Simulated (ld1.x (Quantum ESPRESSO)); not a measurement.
# Pseudopotential generation for antimony: TM, LDA (PW92)

Task: generate the file, and judge it by its errors in other configurations, its logarithmic derivatives, its ghosts and its cutoff.

Program: ld1.x (Quantum ESPRESSO) 7.5. Reference atom: LDA (PW92), scalar-relativistic, spherical and spin-unpolarised. All values are calculated.

### 1 Settings

Typed settings, in words:

| Quantity | Value |
| --- | --- |
| element | antimony (Sb, Z = 51) |
| type | norm-conserving Troullier–Martins (Kleinman–Bylander form) |
| frozen core | [Kr] 4d10 |
| valence charge | 5 |
| reference configuration | 5s2 5p3 |
| partial waves | 5p (bound): rc 2.35 bohr; 5d channel at 0.15 Ry: rc 1.80 bohr; 5s (bound): rc 1.60 bohr |
| local potential | the s channel |
| core correction | a·sin(br)/r model core inside 1.45 bohr |

### 2 Generating the potential

Contents of Sb.in:

```
 &input
   title='Sb', zed=51., rel=1, dft='PW', iswitch=3,
   config='[Kr] 4d10 5s2 5p3 5d-2',
   nld=3, rlderiv=2.55, eminld=-3.0, emaxld=5.0, deld=0.02
 /
 &inputp
   pseudotype=2, tm=.true., lloc=0,
   nlcc=.true., rcore=1.45,
   file_pseudopw='Sb.UPF', file_wfcaegen='ae.wfc', file_wfcncgen='nc.wfc', file_beta='beta', file_chi='chi'
 /
3
5P  2  1   3.00   0.00  2.35  2.35  0.0
5D  3  2  -2.00   0.15  1.80  1.80  0.0
5S  1  0   2.00   0.00  1.60  1.60  0.0
 &test
   configts(1)='5s2 5p3'
 /
```

Launch:

```
$ ld1.x < Sb.in > Sb.out
```

The output, Sb.out (without the banner and most projector matrices):

```text
     Program LD1 v.7.5
     --------------------------- All-electron run ----------------------------

     Sb
     scalar relativistic calculation

     atomic number is 51.00
     dft =PW   lsd =0 sic =0 latt =0  beta=0.20 tr2=1.0E-14
     Exchange-correlation= PW
                           (   1   4   0   0   0   0   0)
     mesh =1243 r(mesh) =  98.80758 a.u. xmin = -7.00 dx = 0.01250
     1 Ry =  13.60569312 eV, c = 137.03599908

     n l     nl                  e(Ry)          e(Ha)          e(eV)
     1 0     1S 1( 2.00)     -2224.8633     -1112.4317    -30270.8078
     2 0     2S 1( 2.00)      -338.6274      -169.3137     -4607.2603
     2 1     2P 1( 6.00)      -304.1820      -152.0910     -4138.6070
     3 0     3S 1( 2.00)       -66.3499       -33.1749      -902.7364
     3 1     3P 1( 6.00)       -55.1207       -27.5603      -749.9548
     4 0     4S 1( 2.00)       -10.9142        -5.4571      -148.4955
     4 1     4P 1( 6.00)        -7.4679        -3.7340      -101.6061
     3 2     3D 1(10.00)       -37.9340       -18.9670      -516.1182
     4 2     4D 1(10.00)        -2.4665        -1.2332       -33.5583
     5 0     5S 1( 2.00)        -0.9618        -0.4809       -13.0853
     5 1     5P 1( 3.00)        -0.3670        -0.1835        -4.9927

     final scf error:  8.4E-15 reached in  36 iterations

     Etot =  -12951.934647 Ry,   -6475.967323 Ha, -176220.048155 eV

     Ekin =   13543.010712 Ry,    6771.505356 Ha,  184262.047709 eV
     Encl =  -31335.942556 Ry,  -15667.971278 Ha, -426347.218133 eV
     Eh   =    5170.143085 Ry,    2585.071543 Ha,   70343.380223 eV
     Exc  =    -329.145889 Ry,    -164.572944 Ha,   -4478.257954 eV

     normalization and overlap integrals

     s(1S/1S) =  1.000000  <r> =   0.0284  <r2> =    0.0011  r(max) =   0.0184
     s(2S/2S) =  1.000000  <r> =   0.1227  <r2> =    0.0178  r(max) =   0.1034
     s(2P/2P) =  1.000000  <r> =   0.1072  <r2> =    0.0140  r(max) =   0.0826
     s(3S/3S) =  1.000000  <r> =   0.3311  <r2> =    0.1253  r(max) =   0.2991
     s(3P/3P) =  1.000000  <r> =   0.3292  <r2> =    0.1257  r(max) =   0.2954
     s(4S/4S) =  1.000000  <r> =   0.7907  <r2> =    0.7076  r(max) =   0.7266
     s(4P/4P) =  1.000000  <r> =   0.8524  <r2> =    0.8303  r(max) =   0.7639
     s(3D/3D) =  1.000000  <r> =   0.3057  <r2> =    0.1108  r(max) =   0.2449
     s(4D/4D) =  1.000000  <r> =   1.0318  <r2> =    1.2596  r(max) =   0.8442
     s(5S/5S) =  1.000000  <r> =   2.2153  <r2> =    5.5935  r(max) =   1.8789
     s(5P/5P) =  1.000000  <r> =   2.9039  <r2> =    9.8264  r(max) =   2.3237

     ------------------------ End of All-electron run ------------------------

     --------------------- Generating NC pseudopotential ---------------------

      Generating local pot.: lloc=0, matching radius rcloc =   1.6000

      Computing core charge for nlcc:

       r > 1.46 : true rho core
       r < 1.46 : rho core = a sin(br)/r    a=   7.99  b=   1.82

      Integrated core pseudo-charge :   8.52

      Wfc   5P  rcut= 2.324  Using Troullier-Martins method

      Wfc   5D  rcut= 1.810  Using Troullier-Martins method

     ------------------- End of pseudopotential generation -------------------

     [... the all-electron block is printed once more ...]


     Computing logarithmic derivative in   2.55217
     Computing logarithmic derivative in   2.55217
     Computing the partial wave expansion
       no projector for channel:   0
     R is outside the sphere for l=    1 j= 0.00
     R is outside the sphere for l=    2 j= 0.00

     ---------------------- Testing the pseudopotential ----------------------

     Sb
     scalar relativistic calculation

     atomic number is 51.00   valence charge is  5.00
     dft =PW   lsd =0 sic =0 latt =0  beta=0.20 tr2=1.0E-14
     mesh =1243 r(mesh) =  98.80758 xmin = -7.00 dx = 0.01250

     n l     nl             e AE (Ry)        e PS (Ry)    De AE-PS (Ry)
     1 0     5S   1( 2.00)       -0.96175       -0.96175       -0.00000
     2 1     5P   1( 3.00)       -0.36695       -0.36695        0.00000

     eps = 1.3E-16  iter =  9

     Etot =  -12951.934647 Ry,   -6475.967323 Ha, -176220.048155 eV
     Etotps =   -21.664548 Ry,     -10.832274 Ha,    -294.761192 eV

     Ekin =       3.211299 Ry,       1.605649 Ha,      43.691942 eV
     Encl =     -19.738315 Ry,      -9.869158 Ha,    -268.553459 eV
     Ehrt =       8.605710 Ry,       4.302855 Ha,     117.086655 eV
     Ecxc =     -13.946648 Ry,      -6.973324 Ha,    -189.753814 eV
     (Ecc =     -10.534377 Ry,      -5.267188 Ha,    -143.327500 eV)
     Epseu=       0.203406 Ry,       0.101703 Ha,       2.767484 eV

     ---------------------- End of pseudopotential test ----------------------
```

It took 1.9 s on 1 thread of Neoverse-V1, shared host. (Generation and the later configuration tests together.)

Partial waves on a coarse radial grid (AE all-electron, PS pseudo):

```csv
r (bohr),5p AE,5p PS
0.118,-0.0206,0.0025
0.235,0.1836,0.0100
0.353,0.0549,0.0227
0.470,-0.1496,0.0406
0.588,-0.2704,0.0646
0.705,-0.2826,0.0944
0.822,-0.2169,0.1306
0.940,-0.1075,0.1738
1.058,0.0179,0.2233
1.175,0.1410,0.2778
1.292,0.2538,0.3360
1.410,0.3526,0.3963
1.528,0.4350,0.4548
1.645,0.5009,0.5082
1.763,0.5527,0.5545
1.880,0.5908,0.5910
1.998,0.6178,0.6177
2.115,0.6347,0.6347
2.232,0.6434,0.6434
2.350,0.6453,0.6453
2.468,0.6414,0.6414
2.585,0.6329,0.6329
2.702,0.6208,0.6208
2.820,0.6055,0.6055
2.938,0.5881,0.5881
3.055,0.5690,0.5690
```

[end of part 1 of 2]
